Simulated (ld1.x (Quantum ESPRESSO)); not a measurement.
# Pseudopotential generation for rubidium: PAW, PBE

Task: generate the file, and judge it by its errors in other configurations, its logarithmic derivatives, its ghosts and its cutoff.

Method: ld1.x (Quantum ESPRESSO) 7.5, PBE, scalar-relativistic.

## (1) Settings

The settings as typed:

```json
{
  "element": "rubidium (Rb, Z = 37)",
  "type": "PAW",
  "frozen core": "[Ar] 3d10 4s2",
  "valence charge": "7",
  "reference configuration": "4p6 4d0 5s0 5p1",
  "partial waves": "5s (bound, empty): rcut 3.90, rcutus 4.45 bohr; 5s channel at 2.7 Ry: rcut 3.90, rcutus 4.45 bohr; 4p (bound): rcut 2.30, rcutus 2.55 bohr; 5p (bound): rcut 2.30, rcutus 2.55 bohr; 4d (bound, empty): rcut 3.50, rcutus 4.40 bohr; 4d channel at 1.65 Ry: rcut 3.50, rcutus 4.40 bohr; 4f channel at 0.3 Ry: rcut 2.75, rcutus 3.80 bohr; 4f channel at 1.4 Ry: rcut 2.75, rcutus 3.80 bohr",
  "local potential": "all-electron potential smoothed inside 2.05 bohr (lloc = -2)",
  "core correction": "not asked for",
  "augmentation charge": "PSQ, radius 2.65 bohr"
}
```

The nodes and maxima of the atom's own shells, from an earlier all-electron run, set the scale for the radii.

All-electron outer shells of the reference configuration (PBE, scalar-relativistic, ld1.x):

```tsv
shell	level (eV)	outermost node (bohr)	outermost maximum (bohr)
3d	-105.42	–	0.39
4s	-33.33	0.62	1.25
4p	-17.37	0.64	1.42
5s	-2.91	1.78	4.11
5p	-1.35	2.18	6.29
4d	-0.62	0.70	5.98
```

## (2) The generation run

Input file Rb.in:

```
 &input
   title='Rb', zed=37., rel=1, dft='PBE', iswitch=3,
   config='[Kr] 4d0 4f-2 5s0 5p1',
   nld=4, rlderiv=4.85, eminld=-3.0, emaxld=5.0, deld=0.02
 /
 &inputp
   pseudotype=3, lpaw=.true., tm=.true., lloc=-2, rcloc=2.05,
   nlcc=.false.,
   which_augfun='PSQ', rmatch_augfun=2.65,
   file_pseudopw='Rb.UPF', file_wfcaegen='ae.wfc', file_wfcncgen='nc.wfc', file_beta='beta', file_chi='chi', file_wfcusgen='us.wfc'
 /
8
5S  1  0   0.00   0.00  3.90  4.45  0.0
5S  1  0   0.00   2.70  3.90  4.45  0.0
4P  2  1   6.00   0.00  2.30  2.55  0.0
5P  3  1   1.00   0.00  2.30  2.55  0.0
4D  3  2   0.00   0.00  3.50  4.40  0.0
4D  3  2   0.00   1.65  3.50  4.40  0.0
4F  4  3  -2.00   0.30  2.75  3.80  0.0
4F  4  3  -2.00   1.40  2.75  3.80  0.0
 &test
   configts(1)='4p6 4d0 5s0 5p1'
 /
```

Command:

```sh
ld1.x < Rb.in > Rb.out
```

What the program wrote to Rb.out (without the banner and most projector matrices):

```text
     Program LD1 v.7.5
     --------------------------- All-electron run ----------------------------

     Rb
     scalar relativistic calculation

     atomic number is 37.00
     dft =PBE   lsd =0 sic =0 latt =0  beta=0.20 tr2=1.0E-14
     Exchange-correlation= PBE
                           (   1   4   3   4   0   0   0)
     mesh =1219 r(mesh) = 100.89517 a.u. xmin = -7.00 dx = 0.01250
     1 Ry =  13.60569312 eV, c = 137.03599908

     n l     nl                  e(Ry)          e(Ha)          e(eV)
     1 0     1S 1( 2.00)     -1105.0722      -552.5361    -15035.2726
     2 0     2S 1( 2.00)      -147.7096       -73.8548     -2009.6921
     2 1     2P 1( 6.00)      -130.9524       -65.4762     -1781.6981
     3 0     3S 1( 2.00)       -22.0097       -11.0048      -299.4567
     3 1     3P 1( 6.00)       -16.6350        -8.3175      -226.3310
     4 0     4S 1( 2.00)        -2.4500        -1.2250       -33.3343
     4 1     4P 1( 6.00)        -1.2770        -0.6385       -17.3750
     3 2     3D 1(10.00)        -7.7481        -3.8741      -105.4183
     4 2     4D 1( 0.00)        -0.0454        -0.0227        -0.6170
     5 0     5S 1( 0.00)        -0.2140        -0.1070        -2.9117
     5 1     5P 1( 1.00)        -0.0989        -0.0494        -1.3452

     final scf error:  9.3E-15 reached in  33 iterations

     Etot =   -5962.285541 Ry,   -2981.142770 Ha,  -81121.027378 eV

     Ekin =    6106.361180 Ry,    3053.180590 Ha,   83081.276317 eV
     Encl =  -14365.220734 Ry,   -7182.610367 Ha, -195448.784954 eV
     Eh   =    2497.838898 Ry,    1248.919449 Ha,   33984.829513 eV
     Exc  =    -201.264884 Ry,    -100.632442 Ha,   -2738.348253 eV

     normalization and overlap integrals

     s(1S/1S) =  1.000000  <r> =   0.0403  <r2> =    0.0022  r(max) =   0.0264
     s(2S/2S) =  1.000000  <r> =   0.1778  <r2> =    0.0373  r(max) =   0.1498
     s(2P/2P) =  1.000000  <r> =   0.1551  <r2> =    0.0294  r(max) =   0.1196
     s(3S/3S) =  1.000000  <r> =   0.5105  <r2> =    0.2994  r(max) =   0.4500
     s(3P/3P) =  1.000000  <r> =   0.5187  <r2> =    0.3145  r(max) =   0.4444
     s(4S/4S) =  1.000000  <r> =   1.4543  <r2> =    2.4120  r(max) =   1.2543
     s(4P/4P) =  1.000000  <r> =   1.7191  <r2> =    3.4281  r(max) =   1.4213
     s(3D/3D) =  1.000000  <r> =   0.5253  <r2> =    0.3382  r(max) =   0.3922
     s(4D/4D) =  1.000000  <r> =   6.8317  <r2> =   59.3144  r(max) =   5.9840
     s(5S/5S) =  1.000000  <r> =   5.1320  <r2> =   30.3194  r(max) =   4.1127
     s(5P/5P) =  1.000000  <r> =   7.2180  <r2> =   59.3089  r(max) =   6.2908

     ------------------------ End of All-electron run ------------------------

     --------------------- Generating PAW atomic setup --------------------

      Generating local potential from pseudized AE potential:
      Matching radius rcloc =   2.0500
      Enforcing V''(0)=0 (lloc=-2)

      Local pseudo, rcloc= 2.042 Estimated cut-off energy=     7.52 Ry

      Computing core charge for PAW:

       r > 1.01 : true rho core
       r < 1.01 : rho core = a sin(br)/r    a=   8.93  b=   2.54

      Integrated core pseudo-charge :   6.02
      Wfc-us  5S rcutus= 4.433  Estimated cut-off energy=     6.31 Ry
      Wfc-us  5S rcutus= 4.433  Estimated cut-off energy=     3.43 Ry
      Wfc-us  4P rcutus= 2.558  Estimated cut-off energy=    12.75 Ry
      Wfc-us  5P rcutus= 2.558  Estimated cut-off energy=    22.91 Ry
      Wfc-us  4D rcutus= 4.433  Estimated cut-off energy=     5.60 Ry
      Wfc-us  4D rcutus= 4.433  Estimated cut-off energy=     6.99 Ry
      Wfc-us  4F rcutus= 3.816  Estimated cut-off energy=     9.80 Ry
      Wfc-us  4F rcutus= 3.816  Estimated cut-off energy=    11.78 Ry

     Required augmentation: PSQ   radius:    2.650000

     Q pseudized with Bessel functions
     Expected ecutrho=     100.3867 due to l1=  3   l2=  3

     Estimated PAW energy = -221.434415 Ryd

     The PAW screened D coefficients
     2.12020    -4.08938     0.00000     0.00000     0.00000     0.00000
     0.00000     0.00000
    -4.08938     8.37212     0.00000     0.00000     0.00000     0.00000
     0.00000     0.00000
     0.00000     0.00000    -0.44852    -0.02279     0.00000     0.00000
     0.00000     0.00000
     0.00000     0.00000    -0.02279    -0.02399     0.00000     0.00000
     0.00000     0.00000
     0.00000     0.00000     0.00000     0.00000    -0.02164     0.02046
     0.00000     0.00000
     0.00000     0.00000     0.00000     0.00000     0.02046     0.24294
     0.00000     0.00000
     0.00000     0.00000     0.00000     0.00000     0.00000     0.00000
    -0.00243    -0.00099
     0.00000     0.00000     0.00000     0.00000     0.00000     0.00000
    -0.00099     0.03184

     The PAW descreened D coefficients (US)
   -19.84426     1.85051     0.00000     0.00000     0.00000     0.00000
     0.00000     0.00000
     1.85051    -2.45571     0.00000     0.00000     0.00000     0.00000
     0.00000     0.00000
     0.00000     0.00000     0.37513    -0.10072     0.00000     0.00000
     0.00000     0.00000
     0.00000     0.00000    -0.10072    -0.09682     0.00000     0.00000
     0.00000     0.00000
     0.00000     0.00000     0.00000     0.00000     0.14737     0.34544
     0.00000     0.00000
     0.00000     0.00000     0.00000     0.00000     0.34544     3.30480
     0.00000     0.00000
     0.00000     0.00000     0.00000     0.00000     0.00000     0.00000
     0.01434     0.01581
     0.00000     0.00000     0.00000     0.00000     0.00000     0.00000
     0.01581     0.10169

     ------------------- End of pseudopotential generation -------------------

     [... the all-electron block is printed once more ...]


     Computing logarithmic derivative in   4.86882

       Warning: n=1, l=0 expected 0 nodes, found 1
       Setting wfc to zero for this iteration
       (This warning will only be printed once per wavefunction)

       Zero norm: self consistency problem; state:  3 (l=  0, j=0.0)
     Computing logarithmic derivative in   4.86882
     Computing the partial wave expansion
     R is outside the sphere for l=    0 j= 0.00
     R is outside the sphere for l=    0 j= 0.00
     R is outside the sphere for l=    1 j= 0.00
     R is outside the sphere for l=    1 j= 0.00
     R is outside the sphere for l=    2 j= 0.00
     R is outside the sphere for l=    2 j= 0.00
     R is outside the sphere for l=    3 j= 0.00
     R is outside the sphere for l=    3 j= 0.00

     ---------------------- Testing the pseudopotential ----------------------

     Rb
     scalar relativistic calculation

     atomic number is 37.00   valence charge is  7.00
     dft = SLA  PW   PBX  PBC   lsd =0 sic =0 latt =0  beta=0.20 tr2=1.0E-14
     mesh =1219 r(mesh) = 100.89517 xmin = -7.00 dx = 0.01250

     n l     nl             e AE (Ry)        e PS (Ry)    De AE-PS (Ry)
     2 1     4P   1( 6.00)       -1.27704       -1.27704       -0.00000
     3 2     4D   1( 0.00)       -0.04535       -0.04535       -0.00000
     1 0     5S   1( 0.00)       -0.21400       -0.21400        0.00000
     3 1     5P   1( 1.00)       -0.09887       -0.09887       -0.00000

     eps = 3.7E-15  iter =  4

     Etot =   -5962.285541 Ry,   -2981.142770 Ha,  -81121.027378 eV
     Etotps =  -221.434413 Ry,    -110.717207 Ha,   -3012.768676 eV

     Ekin =      51.591144 Ry,      25.795572 Ha,     701.933278 eV
     Encl =     -92.754196 Ry,     -46.377098 Ha,   -1261.985125 eV
     Ehrt =      20.993528 Ry,      10.496764 Ha,     285.631505 eV
     Ecxc =    -201.264890 Ry,    -100.632445 Ha,   -2738.348334 eV

     ---------------------- End of pseudopotential test ----------------------
```

Run time: 1.1 s. Hardware: 1 thread of Neoverse-V2, shared host. This counts the later configuration tests of the new file too.

Partial waves on a coarse radial grid (AE all-electron, PS pseudo):

```csv
r (bohr),4p AE,4p PS,5p AE,5p PS
0.222,-0.1280,0.0423,0.0249,-0.0193
0.445,-0.3648,0.1598,0.0682,-0.0700
0.668,0.0597,0.3254,-0.0160,-0.1322
0.890,0.4839,0.5011,-0.0960,-0.1827
1.112,0.7378,0.6510,-0.1368,-0.2045
1.335,0.8378,0.7481,-0.1411,-0.1926
1.558,0.8330,0.7793,-0.1196,-0.1531
1.780,0.7700,0.7499,-0.0827,-0.0995
2.002,0.6805,0.6773,-0.0381,-0.0435
2.225,0.5835,0.5840,0.0094,0.0087
2.448,0.4902,0.4903,0.0566,0.0566
2.670,0.4064,0.4064,0.1014,0.1014
2.892,0.3335,0.3335,0.1431,0.1431
3.115,0.2714,0.2714,0.1815,0.1815
3.338,0.2196,0.2196,0.2161,0.2161
3.560,0.1769,0.1769,0.2469,0.2469
3.782,0.1419,0.1419,0.2739,0.2739
4.005,0.1132,0.1132,0.2976,0.2976
4.228,0.0901,0.0901,0.3183,0.3183
4.450,0.0717,0.0717,0.3368,0.3368
4.672,0.0571,0.0571,0.3536,0.3536
4.895,0.0454,0.0454,0.3681,0.3681
5.118,0.0361,0.0361,0.3802,0.3802
5.340,0.0286,0.0286,0.3899,0.3899
5.562,0.0228,0.0228,0.3972,0.3972
5.785,0.0180,0.0180,0.4025,0.4025
```

## (3) Transferability test

Input file Rb.test.in:

```
 &input
   title='Rb', zed=37., rel=1, dft='PBE', iswitch=2,
   config='[Kr] 4d0 4f-2 5s0 5p1'
 /
 &test
   file_pseudo='Rb.UPF', nconf=7,
   configts(1)='4p6 4d0 5s0 5p1',
   configts(2)='4p6 4d0 5s1 5p0',
   configts(3)='4p6 4d0 5s0 5p0',
   configts(4)='4p6 4d0 5s0.5 5p0',
   configts(5)='4p6 4d0.5 5s0.5 5p0',
   configts(6)='4p5 4d0 5s1 5p0',
   configts(7)='4p6 4d1 5s0 5p0'
 /
```

Command:

```sh
ld1.x < Rb.test.in > Rb.test.out
```

Rb.test.out, the pseudopotential blocks, each with the warnings that came before it:

```text
     Warning: n=1, l=0 expected 0 nodes, found 1
     ---------------------- Testing the pseudopotential ----------------------

     Rb
     scalar relativistic calculation

     atomic number is 37.00   valence charge is  7.00
     dft =SLA  PW   PBX  PBC   lsd =0 sic =0 latt =0  beta=0.20 tr2=1.0E-14
     mesh =1219 r(mesh) = 100.89517 xmin = -7.00 dx = 0.01250

     n l     nl             e AE (Ry)        e PS (Ry)    De AE-PS (Ry)
     2 1     4P   1( 6.00)       -1.27704       -1.27704       -0.00000
     3 2     4D   1( 0.00)       -0.04535       -0.04535       -0.00000
     1 0     5S   1( 0.00)       -0.21400       -0.21400        0.00000
     3 1     5P   1( 1.00)       -0.09887       -0.09887       -0.00000

     eps = 3.7E-15  iter =  4

     Etot =   -5962.285541 Ry,   -2981.142770 Ha,  -81121.027377 eV
     Etotps =  -221.434413 Ry,    -110.717207 Ha,   -3012.768676 eV

     Ekin =      51.591144 Ry,      25.795572 Ha,     701.933278 eV
     Encl =     -92.754196 Ry,     -46.377098 Ha,   -1261.985125 eV
     Ehrt =      20.993528 Ry,      10.496764 Ha,     285.631505 eV
     Ecxc =    -201.264890 Ry,    -100.632445 Ha,   -2738.348334 eV

     ---------------------- End of pseudopotential test ----------------------
```

6 tests gave no usable energy difference (4p6 4d0 5s1 5p0; 4p6 4d0 5s0 5p0; 4p6 4d0 5s0.5 5p0; 4p6 4d0.5 5s0.5 5p0; others); the test run stopped with "negative rho".

## (4) Scattering by logarithmic derivatives

Taken from the files of the generation run. The phase is arctan(r·u′/u) with u = r·R, unwrapped, with energies in Ry. A pole is an energy at which the radial function vanishes at the test radius. The pseudo phase is shifted by a multiple of π to meet the all-electron one at the reference energy. Levels narrower than the energy grid can be missing from the poles. Where the grid stepped over a known ghost or core level, its pole and its step of π were put in at the level's energy. The last column is the largest difference on the grid between −1 and +1 Ry.

```tsv
channel	radius (bohr)	reference (Ry)	poles AE	poles PS	window around the reference with phases within 0.05 rad (Ry)	largest difference near zero (rad)
s	4.87	-0.21	-2.45, 0.25, 2.60	-0.97, 0.25, 2.60	-1.0 to 1.1	0.010
p	4.87	-0.10	-1.26, 0.71, 3.19	-1.26, 0.71, 3.04	below 1.6	0.001
d	4.87	-0.05	0.20, 1.71, 4.34	0.19, 1.71, 4.17	below 0.6	0.151
f	4.87	0.30	1.23, 3.02	1.23, 2.15, 3.42	below 1.9	0.000
```

Phases (rad) along the scan:

```csv
E (Ry),d AE,d PS,f AE,f PS
-3.00,1.452,1.452,1.457,1.457
-2.52,1.441,1.441,1.448,1.448
-2.04,1.427,1.426,1.436,1.436
-1.56,1.406,1.405,1.420,1.420
-1.08,1.372,1.371,1.396,1.396
-0.60,1.299,1.298,1.357,1.357
-0.12,0.811,0.810,1.273,1.273
0.36,-1.754,-1.768,0.914,0.914
0.84,-3.416,-3.567,-1.262,-1.262
1.32,-4.586,-4.588,-1.611,-1.611
1.80,-4.733,-4.733,-1.930,-1.940
2.28,-4.851,-4.864,-4.408,-6.662
2.76,-5.351,-5.931,-4.660,-7.742
3.24,-7.588,-7.682,-4.751,-7.833
3.72,-7.774,-7.804,-4.869,-7.886
4.20,-7.839,-7.857,-6.153,-7.936
4.68,-7.887,-7.900,-7.694,-8.010
```

## (5) Plane-wave convergence, by spherical Bessel functions

This step uses the generator's waves and projectors in a separate script. Basis: spherical Bessel functions vanishing at 20 bohr, q² up to the cutoff; potential fixed at the reference.

All-electron valence levels (Ry): 5s -0.2140, 4p -1.2770, 5p -0.0989, 4d -0.0454. The lowest levels of each channel (Ry) by cutoff; the last column sums, over occupied levels, occupation times the distance from the level at 400 Ry. A positive value at high cutoff is not a bound level.

```csv
cutoff (Ry),s #1,s #2,p #1,p #2,d #1,f #1,Σ f·Δε (mRy)
8,-0.8977,-0.2138,-1.2654,-0.0942,-0.0448,0.0524,74.6
10,-0.9634,-0.2139,-1.2741,-0.0955,-0.0448,0.0524,20.8
12,-0.9727,-0.2140,-1.2765,-0.0968,-0.0448,0.0524,5.1
15,-0.9732,-0.2140,-1.2768,-0.0983,-0.0448,0.0524,1.9
18,-0.9733,-0.2140,-1.2769,-0.0986,-0.0448,0.0524,1.0
21,-0.9734,-0.2140,-1.2770,-0.0987,-0.0448,0.0524,0.4
25,-0.9736,-0.2140,-1.2770,-0.0987,-0.0448,0.0524,0.1
30,-0.9740,-0.2140,-1.2770,-0.0987,-0.0448,0.0524,0.1
400,-0.9740,-0.2140,-1.2771,-0.0987,-0.0448,0.0524,0.0
```

The sum stays within 10 mRy from 12 Ry and within 1 mRy from 21 Ry. The sum leaves out empty levels, which can need more. Ghost test: ghost state, bound below the all-electron valence or empty levels of the same l: s at -13.3 eV.

## (6) Results

| quantity | value |
| --- | --- |
| cutoffs for 10 and 1 mRy, occupied levels | 12 Ry and 21 Ry |
| bound ghosts | s at -13.25 eV |
| configuration tests | no usable energy difference |
| largest phase difference near zero energy, channels read | 0.151 rad |
| lowest eigenvalue of the overlap (Bessel basis) | 0.021 (s) |
| density cutoff estimated by the generator | 100 Ry |

What this shows: A bound ghost (s) makes it unfit for use: electrons can fall into a state that the atom doesn't have. The test run broke off, so later configurations gave nothing; no test gave an energy difference. It counts as soft on the atom at that tolerance, with 12 Ry needed at the looser tolerance. The slowest occupied level is 5p: taken alone it needs 15 Ry to come within 1 mRy, against 12 Ry for 4p. Near zero energy the largest phase difference among the channels read is 0.15 rad, in the d channel. All of this concerns the isolated atom, not yet a solid.
